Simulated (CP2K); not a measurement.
# CH7GeSi− (SMILES [CH3][GeH2][SiH2-]) at GFN0-xTB

Aim: the energy difference between two shapes of CH7GeSi− at GFN0-xTB, from 2 runs. 

Program for the calculation: CP2K 2026.2.

2 further runs of the same task are left out: 2 set aside as unsound or not needed.

### 1 The structure to begin with

The species is CH7GeSi− (10 atoms), meant as a singlet with charge -1. SMILES: `[CH3][GeH2][SiH2-]`. The shape comes from GFN2-xTB, which is rough for such elements, and wasn't checked as a minimum. This is one conformer, not always the lowest.

Bond lengths: C1–Ge2 2.012 Å, Ge2–Si3 2.336 Å, C1–H4 1.088 Å, C1–H5 1.093 Å, C1–H6 1.090 Å, Ge2–H7 1.636 Å, Ge2–H8 1.602 Å, Si3–H9 1.507 Å, Si3–H10 1.506 Å. Some angles: C1–Ge2–Si3 107.5°, C1–Ge2–H7 96.6°, C1–Ge2–H8 96.9°, Si3–Ge2–H7 148.2°, Si3–Ge2–H8 105.3°, Ge2–C1–H4 112.8°, Ge2–C1–H5 111.4°, Ge2–C1–H6 110.6°, Ge2–Si3–H9 100.2°, Ge2–Si3–H10 99.2°.

### 2 Energy and forces at GFN0-xTB

run.inp reads:

```
&GLOBAL
  PROJECT run
  RUN_TYPE ENERGY_FORCE
  PRINT_LEVEL MEDIUM
&END GLOBAL

&FORCE_EVAL
  METHOD QS
  &DFT
    CHARGE -1
    &QS
      METHOD XTB
      EPS_DEFAULT 1.0E-10
      &XTB
        GFN_TYPE 0
        CHECK_ATOMIC_CHARGES F
      &END XTB
    &END QS
    &POISSON
      PERIODIC NONE
      POISSON_SOLVER ANALYTIC
    &END POISSON
    &SCF
      SCF_GUESS ATOMIC
      EPS_SCF 1.0E-07
      MAX_SCF 150
      ADDED_MOS 8
      &DIAGONALIZATION
        ALGORITHM STANDARD
      &END DIAGONALIZATION
      &MIXING
        METHOD DIRECT_P_MIXING
        ALPHA 0.4
      &END MIXING
    &END SCF
    &PRINT
      &MOMENTS
        PERIODIC F
        REFERENCE COM
        MAX_MOMENT 1
      &END MOMENTS
      &MO ON
        ENERGIES T
        OCCUPATION_NUMBERS T
        NDIGITS 6
        &EACH
          QS_SCF 0
        &END EACH
        ADD_LAST NUMERIC
      &END MO
      &HIRSHFELD OFF
      &END HIRSHFELD
    &END PRINT
  &END DFT
  &SUBSYS
    &CELL
      ABC 14.1 13.2 13.7
      PERIODIC NONE
    &END CELL
    &COORD
      C     -0.974350     0.753030    -0.922480
      Ge     0.042620    -0.736890    -0.031190
      Si     1.240910     0.195850     1.743980
      H     -1.780310     0.391760    -1.558520
      H     -0.319100     1.366210    -1.545830
      H     -1.414980     1.416220    -0.177430
      H      0.016720    -1.769350    -1.300470
      H     -1.220400    -1.455040     0.643620
      H      2.048010    -1.000030     2.180410
      H      2.360880     0.838250     0.967910
    &END COORD
    &TOPOLOGY
      &CENTER_COORDINATES
      &END CENTER_COORDINATES
    &END TOPOLOGY
  &END SUBSYS
  &PRINT
    &FORCES ON
    &END FORCES
  &END PRINT
&END FORCE_EVAL
```

Launch:

```sh
$ OMP_NUM_THREADS=1 cp2k.psmp -i run.inp -o run.out
```

The log of the run (excerpt; [...] marks lines left out):

```text
CP2K| version string:                                       CP2K version 2026.2
[...]
 GLOBAL| Method name                                                        CP2K
[...]
 GLOBAL| Run type                                                   ENERGY_FORCE
[...]
                             - Atoms:                                         10
[...]
                             - Spherical basis functions:                     36
[...]
 Number of electrons:                                                         20
[...]
 TB_DIPOLE| Moment [Debye]         -1.73613705       2.30369277       0.34233668
 TB_DIPOLE| Derivative [a.u.]       0.00000000       0.00000000       0.00000000
[...]
 ENERGY| Total FORCE_EVAL ( QS ) energy [hartree]            -11.268640441212670
 FORCES| Atomic forces [hartree/bohr]
 FORCES|   Atom     x               y               z               |f|
 FORCES|      1  5.08074772E-03 -2.68398838E-03  1.04002742E-03   5.83947327E-03
 FORCES|      2 -1.49847282E-02 -9.96511045E-03 -8.20455914E-03   1.97777728E-02
 FORCES|      3  1.16616872E-02 -2.95062947E-03  1.57042432E-03   1.21312570E-02
 FORCES|      4 -4.86913265E-03 -2.43684091E-03 -3.84365182E-03   6.66485601E-03
 FORCES|      5  2.57263404E-03  3.21463324E-03 -2.93812511E-03   5.05815104E-03
 FORCES|      6 -2.30784203E-03  4.31549723E-03  4.52950415E-03   6.66828756E-03
 FORCES|      7 -1.59912111E-05  3.07748583E-03  5.56070629E-03   6.35551958E-03
 FORCES|      8  8.73472249E-03  2.58370361E-03 -2.79612495E-03   9.52833753E-03
 FORCES|      9 -2.60174650E-03  4.48217231E-03  1.64937283E-03   5.43869324E-03
 FORCES|     10 -3.27035086E-03  3.63077003E-04  3.43242601E-03   4.75484679E-03
 FORCES| Sum    -7.50267903E-17 -1.29236899E-16  1.15792792E-16
 FORCES| Total atomic force                                       1.89048052E-16
[...]
```

Run time: 0.26 s. Hardware: 1 thread of Arm Neoverse V1, shared host.

### 3 The distorted shape at the same level

gas.inp reads:

```
&FORCE_EVAL
  METHOD Quickstep
  &DFT
    CHARGE -1
    MULTIPLICITY 1
    &QS
      METHOD XTB
      EPS_DEFAULT 1.0E-10
      &XTB
        GFN_TYPE 0
        CHECK_ATOMIC_CHARGES F
      &END XTB
    &END QS
    &POISSON
      PERIODIC NONE
      POISSON_SOLVER ANALYTIC
    &END POISSON
    &SCF
      SCF_GUESS ATOMIC
      EPS_SCF 1.0E-07
      MAX_SCF 150
      ADDED_MOS 8
      &DIAGONALIZATION
        ALGORITHM STANDARD
      &END DIAGONALIZATION
      &MIXING
        METHOD DIRECT_P_MIXING
        ALPHA 0.4
      &END MIXING
    &END SCF
    &PRINT
      &MOMENTS
        PERIODIC F
        REFERENCE COM
        MAX_MOMENT 1
      &END MOMENTS
      &MO ON
        ENERGIES T
        OCCUPATION_NUMBERS T
        NDIGITS 6
        &EACH
          QS_SCF 0
        &END EACH
        ADD_LAST NUMERIC
      &END MO
      &HIRSHFELD OFF
      &END HIRSHFELD
    &END PRINT
  &END DFT
  &SUBSYS
    &CELL
      ABC [angstrom] 14.1 13 13.7
      PERIODIC NONE
    &END CELL
    &COORD
      C     -0.960761     0.789016    -0.959919
      Ge    -0.006057    -0.769012    -0.038008
      Si     1.129839     0.213389     1.850278
      H     -1.841211     0.496752    -1.443953
      H     -0.274773     1.283954    -1.531920
      H     -1.471287     1.375094    -0.141700
      H      0.212882    -1.642942    -1.296361
      H     -1.226112    -1.467532     0.584886
      H      2.131326    -0.946782     2.158500
      H      2.257504     0.893320     0.946417
    &END COORD
    &TOPOLOGY
      &CENTER_COORDINATES
      &END CENTER_COORDINATES
    &END TOPOLOGY
  &END SUBSYS
  &PRINT
    &FORCES ON
    &END FORCES
  &END PRINT
&END FORCE_EVAL

&GLOBAL
  PROJECT gas
  RUN_TYPE ENERGY_FORCE
  PRINT_LEVEL MEDIUM
&END GLOBAL
```

Launch:

```sh
$ OMP_NUM_THREADS=1 cp2k.psmp -i gas.inp -o gas.out
```

The log of the run (excerpt; [...] marks lines left out):

```text
CP2K| version string:                                       CP2K version 2026.2
[...]
 GLOBAL| Method name                                                        CP2K
[...]
 GLOBAL| Run type                                                   ENERGY_FORCE
[...]
                             - Atoms:                                         10
[...]
                             - Spherical basis functions:                     36
[...]
 Number of electrons:                                                         20
[...]
 TB_DIPOLE| Moment [Debye]         -3.04602295       1.24398317      -0.15233496
 TB_DIPOLE| Derivative [a.u.]       0.00000000       0.00000000       0.00000000
[...]
 ENERGY| Total FORCE_EVAL ( QS ) energy [hartree]            -11.252300889387653
 FORCES| Atomic forces [hartree/bohr]
 FORCES|   Atom     x               y               z               |f|
 FORCES|      1 -2.41946460E-02 -2.64477884E-02  7.12972066E-02   7.98007398E-02
 FORCES|      2  2.72017899E-03  1.49493389E-02  8.00006184E-03   1.71721605E-02
 FORCES|      3  1.85655609E-02 -1.01556164E-02 -1.62250625E-02   2.66658817E-02
 FORCES|      4 -2.24896892E-02 -1.59182484E-02 -3.20763618E-02   4.22855737E-02
 FORCES|      5  2.84641835E-02  3.59194043E-02 -3.06811709E-02   5.51520407E-02
 FORCES|      6  2.06337834E-02  5.98906935E-03 -6.67050080E-03   2.24970564E-02
 FORCES|      7 -3.45928894E-03 -6.22232501E-03 -5.91396914E-04   7.14379163E-03
 FORCES|      8 -9.78953709E-04 -5.07227432E-03 -3.35765802E-03   6.16118370E-03
 FORCES|      9 -9.59958457E-03  7.68713952E-03  1.68615082E-03   1.24131882E-02
 FORCES|     10 -9.66154429E-03 -7.28699534E-04  8.61873167E-03   1.29676126E-02
 FORCES| Sum     1.89084859E-16  1.25333771E-16  1.00613962E-16
 FORCES| Total atomic force                                       2.48162864E-16
[...]
```

Run time: 0.26 s. Hardware: 1 thread of Arm Neoverse V1, shared host.

### 4 Summary of results

Level: GFN0-xTB.

```
                                 quantity          value
                first shape: total energy   -11.26864 Eh
                 first shape: HOMO energy       -9.31 eV
                 first shape: LUMO energy       -7.28 eV
               first shape: HOMO–LUMO gap        2.04 eV
           first shape: dispersion energy  -12.04 kJ/mol
    first shape: largest force on an atom     1.017 eV/Å
            distorted shape: total energy   -11.25230 Eh
             distorted shape: HOMO energy       -9.35 eV
             distorted shape: LUMO energy       -7.21 eV
           distorted shape: HOMO–LUMO gap        2.14 eV
       distorted shape: dispersion energy  -12.22 kJ/mol
distorted shape: largest force on an atom     4.104 eV/Å
   energy change with the atoms displaced       0.445 eV
```

What this shows: With the atoms displaced the energy rises by 0.44 eV (42.9 kJ/mol). The first shape isn't relaxed at this level, so the change isn't measured from a minimum. The largest force (first shape) is 1.02 eV/Å: the shape isn't a stationary point for this species at this level.
